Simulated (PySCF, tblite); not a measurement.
# C₅H₁₄GeSe: geometry, infrared bands and NMR shifts

Wanted: the infrared bands and NMR shifts of C₅H₁₄GeSe (`CC[CH2][GeH2][Se]CC`), by calculation.

Computed with tblite 0.8.0 and PySCF 2.14.0, with density-fitted response routines of our own, on a single molecule in the gas phase. Atoms count from 0, in the outputs and in this text.

### Step 1. Starting geometry

21 atoms, charge 0, multiplicity 1; geometry from: force field or distance geometry start.

Bonds of the start (Å): C0–C1 1.51, C1–C2 1.50, C2–Ge3 1.90, Ge3–Se4 2.36, Se4–C5 1.95, C5–C6 1.51, C0–H7 1.09, C0–H8 1.12, C0–H9 1.11, C1–H10 1.10, C1–H11 1.11, C2–H12 1.14, C2–H13 1.13, Ge3–H14 1.57, Ge3–H15 1.56, C5–H16 1.12, C5–H17 1.10, C6–H18 1.12, C6–H19 1.12, C6–H20 1.10.

### Step 2. Geometry optimisation with GFN2-xTB

The job: settings as JSON, then the geometry in Å.

```
{"job": {"kind": "relax", "xc": "GFN2-xTB", "basis": "xTB"}, "charge": 0, "multiplicity": 1}
C     -3.961700    -0.215400    -0.330300
C     -2.610500    -0.575500     0.240000
C     -1.780400     0.670400     0.295600
Ge    -0.011800     0.493900     0.978400
Se     1.501200    -0.512100    -0.523500
C      3.258100     0.319300    -0.366500
C      4.364600    -0.698800    -0.183600
H     -3.904100     0.263500    -1.303600
H     -4.420300     0.508300     0.396100
H     -4.667300    -1.069300    -0.341700
H     -2.774400    -1.046200     1.218100
H     -2.178500    -1.329800    -0.443800
H     -2.378600     1.416700     0.917600
H     -1.772200     1.066500    -0.765700
H      0.526400     1.956000     1.189700
H      0.080200    -0.194500     2.374700
H      3.180100     1.002200     0.512900
H      3.499300     0.896000    -1.267600
H      4.493200    -1.351200    -1.079100
H      5.364700    -0.219800    -0.040300
H      4.183100    -1.363300     0.676800
```

On the command line:

```sh
$ OMP_NUM_THREADS=1 python probes_run.py task.json out
```

One launch serves the whole session: the jobs run in the order shown.

The program printed:

```text
step      E/eV     max force
  0    -624.28612    2.158
  1    -624.51934    0.865
  2    -624.57899    0.504
  3    -624.60388    0.465
  4    -624.62288    0.322
  5    -624.63737    0.330
  6    -624.64838    0.271
  7    -624.65519    0.227
  8    -624.66108    0.161
  9    -624.66653    0.160
 10    -624.67111    0.153
 11    -624.67478    0.174
 12    -624.67870    0.171
 13    -624.68381    0.203
 14    -624.68954    0.214
 15    -624.69443    0.155
 16    -624.69830    0.121
 17    -624.70186    0.151
 18    -624.70539    0.150
 19    -624.70874    0.122
 20    -624.71174    0.103
 21    -624.71448    0.113
 22    -624.71705    0.130
 23    -624.71932    0.123
 24    -624.72120    0.096
 25    -624.72272    0.086
 26    -624.72397    0.077
 27    -624.72497    0.090
 28    -624.72586    0.079
 29    -624.72676    0.066
 30    -624.72767    0.069
 31    -624.72850    0.078
 32    -624.72918    0.067
 33    -624.72981    0.056
 34    -624.73038    0.045
 35    -624.73083    0.040
 36    -624.73111    0.039
 37    -624.73130    0.028
 38    -624.73146    0.028
 39    -624.73162    0.026
 40    -624.73176    0.029
 41    -624.73190    0.031
 42    -624.73204    0.028
 43    -624.73219    0.030
 44    -624.73234    0.033
 45    -624.73251    0.039
 46    -624.73271    0.041
 47    -624.73298    0.041
 48    -624.73330    0.044
 49    -624.73369    0.062
 50    -624.73419    0.078
 51    -624.73476    0.072
 52    -624.73529    0.048
 53    -624.73572    0.051
 54    -624.73607    0.049
 55    -624.73642    0.054
 56    -624.73675    0.048
 57    -624.73698    0.032
 58    -624.73711    0.026
 59    -624.73722    0.028
 60    -624.73737    0.033
 61    -624.73753    0.040
 62    -624.73769    0.030
 63    -624.73785    0.029
 64    -624.73805    0.037
 65    -624.73831    0.051
 66    -624.73863    0.061
 67    -624.73899    0.048
 68    -624.73937    0.040
 69    -624.73986    0.054
 70    -624.74051    0.095
 71    -624.74126    0.111
 72    -624.74196    0.085
 73    -624.74263    0.084
 74    -624.74349    0.079
 75    -624.74469    0.116
 76    -624.74627    0.148
 77    -624.74806    0.124
 78    -624.74981    0.087
 79    -624.75044    0.121
 80    -624.75212    0.192
 81    -624.75333    0.110
 82    -624.75470    0.055
 83    -624.75538    0.064
 84    -624.75650    0.105
 85    -624.75748    0.099
 86    -624.75829    0.075
 87    -624.75869    0.077
 88    -624.75960    0.063
 89    -624.76024    0.047
 90    -624.76077    0.036
 91    -624.76117    0.047
 92    -624.76154    0.049
 93    -624.76177    0.033
 94    -624.76201    0.026
 95    -624.76224    0.028
 96    -624.76253    0.035
 97    -624.76279    0.033
 98    -624.76303    0.033
 99    -624.76326    0.032
100    -624.76355    0.034
101    -624.76391    0.053
102    -624.76433    0.051
103    -624.76476    0.052
104    -624.76517    0.046
105    -624.76559    0.046
106    -624.76620    0.084
107    -624.76717    0.101
108    -624.76917    0.126
109    -624.77302    0.121
110    -624.77611    0.111
111    -624.77827    0.133
112    -624.77736    0.170
113    -624.78204    0.125
114    -624.78347    0.097
115    -624.78674    0.120
116    -624.78811    0.110
117    -624.78897    0.093
118    -624.79052    0.072
119    -624.79107    0.061
120    -624.79191    0.067
121    -624.79251    0.053
122    -624.79283    0.038
123    -624.79317    0.046
124    -624.79358    0.058
125    -624.79416    0.067
126    -624.79490    0.064
127    -624.79578    0.091
128    -624.79674    0.092
129    -624.79769    0.095
130    -624.79859    0.085
131    -624.79949    0.090
132    -624.80037    0.073
133    -624.80118    0.058
134    -624.80226    0.067
135    -624.80330    0.068
136    -624.80415    0.063
137    -624.80472    0.051
138    -624.80511    0.040
139    -624.80546    0.038
140    -624.80579    0.038
141    -624.80609    0.040
142    -624.80637    0.038
143    -624.80669    0.042
144    -624.80714    0.050
145    -624.80778    0.061
146    -624.80864    0.063
147    -624.80957    0.065
148    -624.81034    0.052
149    -624.81081    0.044
150    -624.81106    0.040
151    -624.81128    0.029
152    -624.81144    0.031
153    -624.81157    0.027
154    -624.81168    0.027
155    -624.81180    0.021
156    -624.81191    0.024
157    -624.81202    0.031
158    -624.81213    0.029
159    -624.81225    0.022
160    -624.81235    0.019
161    -624.81244    0.017
162    -624.81252    0.018
163    -624.81260    0.019
164    -624.81271    0.025
165    -624.81284    0.028
166    -624.81302    0.030
167    -624.81324    0.031
168    -624.81350    0.038
169    -624.81375    0.036
170    -624.81393    0.027
171    -624.81409    0.027
172    -624.81428    0.028
173    -624.81448    0.028
174    -624.81466    0.026
175    -624.81479    0.024
176    -624.81489    0.021
177    -624.81498    0.017
178    -624.81506    0.020
179    -624.81512    0.020
180    -624.81517    0.017
181    -624.81522    0.017
182    -624.81527    0.016
183    -624.81533    0.022
184    -624.81542    0.028
185    -624.81552    0.031
186    -624.81564    0.024
187    -624.81577    0.022
188    -624.81594    0.030
189    -624.81622    0.042
190    -624.81669    0.046
191    -624.81738    0.053
192    -624.81817    0.053
193    -624.81640    0.224
194    -624.81902    0.044
195    -624.81928    0.036
196    -624.81972    0.045
197    -624.81992    0.035
198    -624.82025    0.026
199    -624.82046    0.026
200    -624.82067    0.026
201    -624.82087    0.025
202    -624.82108    0.023
203    -624.82125    0.022
204    -624.82142    0.025
205    -624.82155    0.027
206    -624.82165    0.026
207    -624.82178    0.026
208    -624.82191    0.033
209    -624.82209    0.038
210    -624.82232    0.047
211    -624.82264    0.046
212    -624.82305    0.042
213    -624.82356    0.051
214    -624.82414    0.056
215    -624.82473    0.057
216    -624.82530    0.061
217    -624.82576    0.039
218    -624.82599    0.045
219    -624.82611    0.035
220    -624.82623    0.025
221    -624.82635    0.024
222    -624.82643    0.034
223    -624.82649    0.017
224    -624.82652    0.013
225    -624.82654    0.008
```

Step by step: (not every step is listed)

```csv
step,energy from step 0 (eV),largest force (eV/Å)
0,0.0000,2.1583
1,-0.2332,0.8647
2,-0.2929,0.5039
3,-0.3178,0.4647
4,-0.3368,0.3216
5,-0.3513,0.3300
6,-0.3623,0.2712
7,-0.3691,0.2267
8,-0.3750,0.1610
29,-0.4406,0.0664
50,-0.4481,0.0780
71,-0.4551,0.1112
92,-0.4754,0.0491
113,-0.4959,0.1248
134,-0.5161,0.0667
155,-0.5257,0.0211
176,-0.5288,0.0209
197,-0.5338,0.0354
218,-0.5399,0.0452
220,-0.5401,0.0249
221,-0.5402,0.0236
222,-0.5403,0.0345
223,-0.5404,0.0165
224,-0.5404,0.0125
225,-0.5404,0.0083
```

Close pairs (by a distance rule), those that changed most:

```csv
bond,before (Å),after (Å),change (Å)
C2–Ge3,1.904,1.983,+0.079
Ge3–H14,1.572,1.522,-0.050
C2–H12,1.141,1.091,-0.050
C2–H13,1.133,1.092,-0.041
Ge3–H15,1.559,1.521,-0.038
C0–H8,1.123,1.088,-0.035
C6–H19,1.118,1.089,-0.029
Se4–C5,1.950,1.978,+0.028
```

The next job starts from the end point, and lists it.

### Step 3. Harmonic vibrations with GFN2-xTB

The job: settings as JSON, then the geometry in Å.

```
{"job": {"kind": "ir", "xc": "GFN2-xTB", "basis": "xTB"}, "charge": 0, "multiplicity": 1}
C     -3.804751    -0.281555    -0.315001
C     -2.328623    -0.510227    -0.019441
C     -1.668603     0.725275     0.581334
Ge     0.269257     0.421758     0.871161
Se     1.225849    -0.329866    -1.132953
C      3.082053     0.272031    -0.807555
C      3.758784    -0.505909     0.299837
H     -3.928210     0.534828    -1.023400
H     -4.342745    -0.027984     0.596463
H     -4.251743    -1.176702    -0.740769
H     -2.219637    -1.351531     0.671016
H     -1.809501    -0.776313    -0.947108
H     -2.143689     0.985810     1.528016
H     -1.794817     1.574595    -0.092870
H      1.023550     1.671363     1.301854
H      0.501609    -0.583042     1.989170
H      3.038580     1.337977    -0.579109
H      3.594165     0.132542    -1.760383
H      3.762471    -1.570287     0.073930
H      4.788675    -0.170473     0.413473
H      3.238405    -0.355348     1.246565
```

The program printed:

```text
mode    cm-1     km/mol
  1      26.4      1.16
  2      42.1      0.13
  3      62.9      0.06
  4      73.7      0.55
  5     121.0      0.24
  6     127.6      0.51
  7     194.8      1.09
  8     230.2      0.01
  9     238.2      1.32
 10     255.7      6.54
 11     283.0      4.54
 12     305.7      6.53
 13     389.1     44.03
 14     529.2      5.01
 15     561.5      2.11
 16     612.0    205.66
 17     650.7    241.74
 18     734.8    148.14
 19     763.4      7.16
 20     825.4    255.22
 21     840.2     49.58
 22     941.6      1.01
 23     994.4     36.98
 24     999.4      6.17
 25    1003.4      7.81
 26    1075.0      0.46
 27    1076.8     11.15
 28    1109.7     15.32
 29    1207.2      3.55
 30    1216.6      1.00
 31    1221.3      0.93
 32    1230.7     46.52
 33    1279.3      0.36
 34    1345.0      0.76
 35    1403.5      7.79
 36    1415.2      1.18
 37    1438.1      0.37
 38    1454.1      0.24
 39    1484.4      0.25
 40    1484.7      5.69
 41    1487.5      1.79
 42    1501.8      3.74
 43    1504.0      1.67
 44    1805.8    302.83
 45    1876.3    547.87
 46    2925.1     43.30
 47    2951.1     32.56
 48    2955.6     67.39
 49    2957.7     17.14
 50    2966.3     18.35
 51    2974.4     10.06
 52    2995.3     38.44
 53    3014.4     36.16
 54    3026.8     47.68
 55    3032.2     16.51
 56    3033.1     39.12
 57    3038.9     32.36
```

Which atoms move in the most intense modes:

```csv
cm⁻¹,km/mol,atoms
612,205.7,"H15 52 %, C2 16 %, H14 15 %, H12 11 %"
651,241.7,"C2 41 %, H14 30 %"
735,148.1,"H13 23 %, H12 22 %, H10 14 %, H11 13 %"
825,255.2,"H14 42 %, H15 36 %"
840,49.6,"H15 14 %, H10 13 %, H11 13 %, H7 12 %"
1806,302.8,"H14 55 %, H15 44 %"
1876,547.9,"H15 55 %, H14 44 %"
2956,67.4,"H10 47 %, H13 37 %"
```

### Step 4. NMR shieldings: PBE0/pcSseg-1

Settings changed since step 3:

```diff
@@ -1,2 +1,2 @@
-{"job": {"kind": "ir", "xc": "GFN2-xTB", "basis": "xTB"}, "charge": 0, "multiplicity": 1}
+{"job": {"kind": "nmr", "xc": "PBE0", "basis": "pcSseg-1"}, "charge": 0, "multiplicity": 1}
 C     -3.804751    -0.281555    -0.315001
```

Level: GIAO PBE0/pcSseg-1 NMR shielding, non-relativistic, gas phase.

The program printed:

```text
coarse grid: 75256 points
cycle   1  E = -4676.1525485736  dE = -1.315e+00  |g| = 1.131e+00  |ddm| = 4.092e+00
cycle   2  E = -4676.1186339173  dE =  3.391e-02  |g| = 1.038e+00  |ddm| = 1.128e+00
cycle   3  E = -4676.2430803393  dE = -1.244e-01  |g| = 1.816e-01  |ddm| = 7.759e-01
cycle   4  E = -4676.2484060341  dE = -5.326e-03  |g| = 3.912e-02  |ddm| = 1.714e-01
cycle   5  E = -4676.2486643138  dE = -2.583e-04  |g| = 7.742e-03  |ddm| = 3.670e-02
cycle   6  E = -4676.2486789237  dE = -1.461e-05  |g| = 1.913e-03  |ddm| = 7.810e-03
cycle   7  E = -4676.2486796079  dE = -6.842e-07  |g| = 6.763e-04  |ddm| = 1.927e-03
final grid: 157360 points
cycle   8  E = -4676.2486734410  dE =  1.068e-08  |g| = 1.032e-03  |ddm| = 2.881e-03
cycle   9  E = -4676.2486730814  dE =  3.596e-07  |g| = 1.578e-03  |ddm| = 2.454e-03
cycle  10  E = -4676.2486737218  dE = -6.404e-07  |g| = 5.300e-05  |ddm| = 1.432e-03
cycle  11  E = -4676.2486737226  dE = -7.112e-10  |g| = 1.472e-05  |ddm| = 7.170e-05
converged SCF energy = -4676.2486737226

GIAO shielding tensors (ppm)
atom      isotropic    diamagn.    paramagn.     s11        s22        s33       span
  0 C      166.215     243.790     -77.575    151.574    158.402    188.670     37.095
  1 C      162.610     248.659     -86.048    153.323    160.538    173.970     20.647
  2 C      164.931     254.491     -89.560    151.463    165.648    177.682     26.219
  3 Ge    1405.787    2757.540   -1351.753   1306.319   1364.015   1547.028    240.709
  4 Se    1932.387    3003.175   -1070.788   1510.299   1758.068   2528.794   1018.494
  5 C      156.711     249.593     -92.882    139.438    154.537    176.158     36.720
  6 C      164.398     246.893     -82.496    146.727    159.765    186.702     39.975
  7 H       30.762      28.162       2.600     26.457     29.231     36.598     10.141
  8 H       30.748      27.263       3.485     26.467     28.706     37.069     10.603
  9 H       30.346      26.690       3.657     25.301     27.501     38.237     12.936
 10 H       30.252      32.603      -2.352     24.326     31.431     34.997     10.671
 11 H       30.355      33.838      -3.483     22.337     32.710     36.018     13.681
 12 H       30.656      32.890      -2.234     25.179     29.322     37.467     12.288
 13 H       30.570      33.824      -3.254     25.642     30.089     35.980     10.339
 14 H       26.946      31.124      -4.179     19.862     22.842     38.133     18.271
 15 H       26.665      31.023      -4.358     19.233     22.663     38.099     18.867
 16 H       28.996      31.858      -2.863     22.550     27.905     36.532     13.981
 17 H       29.288      30.737      -1.449     22.161     27.385     38.318     16.157
 18 H       30.290      29.404       0.885     25.953     28.632     36.284     10.332
 19 H       30.260      25.867       4.394     24.906     26.510     39.365     14.460
 20 H       30.409      30.402       0.007     24.374     32.185     34.667     10.293
```

It took 2.2 min on 1 thread of Arm Neoverse N1, shared host; peak memory 1.1 GiB.

The references, computed at this level on geometries of the same kind, shield at (ppm): ¹H TMS 31.72, ¹³C TMS 186.9, ⁷⁷Se Me2Se 1758, ⁷³Ge GeMe4 1331. Their shielding less the atom's gives the shift. The references are single molecules in the gas phase. Atoms listed in one row are averaged.

```csv
atoms,environment,σ (ppm),δ (ppm)
C5,sp3 CH2 bonded to Se,156.7,30.2
C1,sp3 CH2,162.6,24.3
C6,methyl carbon,164.4,22.5
C2,sp3 CH2 bonded to Ge,164.9,22.0
C0,methyl carbon,166.2,20.7
"H14, H15","hydrogen on a germanium bonded to C, Se",26.81,4.91
"H16, H17",hydrogen on an sp3 CH2 bonded to Se,29.14,2.58
"H10, H11",hydrogen on an sp3 CH2,30.30,1.41
"H18, H19, H20",hydrogen on a methyl carbon,30.32,1.40
"H12, H13",hydrogen on an sp3 CH2 bonded to Ge,30.61,1.10
"H7, H8, H9",hydrogen on a methyl carbon,30.62,1.10
Ge3,"germanium bonded to C, Se, 2 H",1406,-75
Se4,"selenium bonded to C, Ge",1932,-174
```

The run also stored atomic charges by several schemes (e):

```csv
atoms,Mulliken,IAO,Hirshfeld,ESP fit
C0,-0.24,-0.41,-0.12,-0.50
C1,-0.30,-0.24,-0.07,0.19
C2,-0.49,-0.48,-0.14,-0.10
Ge3,0.40,0.50,0.29,-0.06
Se4,-0.34,-0.13,-0.07,-0.30
C5,-0.32,-0.34,-0.08,0.08
C6,-0.26,-0.41,-0.12,-0.25
```

Mayer bond orders: C0–C1 1.06, C1–C2 1.01, C2–Ge3 0.97, Ge3–Se4 0.96, Se4–C5 1.01, C5–C6 1.02.

Orbitals, density, ELF and potential are computed afterwards from the orbital file.

Frontier orbitals at PBE0/pcSseg-1, with the share of their density that lies nearest to each atom:

```csv
orbital,energy (eV),lies on
HOMO,-6.29,Se4 80 %
LUMO,0.14,Se4 31 %; C5 13 %; Ge3 10 %
```

ELF in a plane through or near 7 of the atoms.

Ten even steps from ' ' (0.00) to '@' (1.00):
```
                                                        
                                                        
                                                        
                                                        
                      ......      %%@@--                
              ..      ::----::..::@@@@++                
            ..####    ----..::--==@@@@::  ::**..        
      ::%%++--%%@@..  ::..**..**++**++  ::@@@@%%        
      %%@@@@++##%%..  ::..**::##****==  **@@@@@@..      
    ..@@@@@@**--**  ..==::::..++++%%**==##@@@@%%..      
      ##@@@@====##::==**##++::  ::----@@----**::        
      ::++====##**--++::==**..  **%%==%%::==**..        
            ..::--====--::++..::@@@@##==**@@@@==        
              ....--**::--**....@@@@##  **@@@@++        
                  ::####%%##..  ##@@==  --##%%--        
                  ..**%%%%**..  ..++      ::::          
                    ::====::                            
                      ....                              
                                                        
                                                        
```
The map spans 14.8 Å across and 8.8 Å up, centred on the molecule. Atoms in the plane (x, y in Å): C0 (3.8, -0.5), C1 (2.3, -0.3), Ge3 (-0.3, 0.9), C6 (-3.8, 0.0), H8 (4.3, 0.4), H11 (1.8, -1.3), H19 (-4.8, 0.2).

On the surface of density 0.002 e/bohr³ the electrostatic potential runs from -1.00 V near Se4 to 0.75 V near H17.

### Step 5. Results

| quantity | value |
| --- | --- |
| strongest single infrared mode (GFN2-xTB) | 1876 cm⁻¹, 548 km/mol |
| zero-point energy (GFN2-xTB) | 107.6 kcal/mol |
| ¹³C shifts against TMS (PBE0/pcSseg-1) | 30.2, 24.3, 22.5, 22.0, 20.7 ppm |
| ¹H shifts against TMS (PBE0/pcSseg-1, means over atoms taken as alike) | 4.91, 2.58, 1.41, 1.40, 1.10, 1.10 ppm |
| ⁷³Ge shifts against GeMe4 (PBE0/pcSseg-1) | -75 ppm |
| ⁷⁷Se shifts against Me2Se (PBE0/pcSseg-1) | -174 ppm |
| surface potential, least and greatest | -1.00 V and 0.75 V |

What this shows: Relaxing lowered the energy by 0.540 eV in 225 steps; the close pair that moved most is C2–Ge3, from 1.904 to 1.983 Å. No mode is imaginary among the 57: a minimum at this level. The strongest single mode, at 1876 cm⁻¹, moves mainly H15 and H14. Unscaled tight-binding wavenumbers are off by several per cent, some by more. Its intensities can rank the bands wrongly. At PBE0/pcSseg-1: The largest span, 1018 ppm, is at Se4, where the paramagnetic term is -1071 ppm. Spin-orbit coupling is left out, which matters for shieldings and couplings at and beside the heavy atoms.
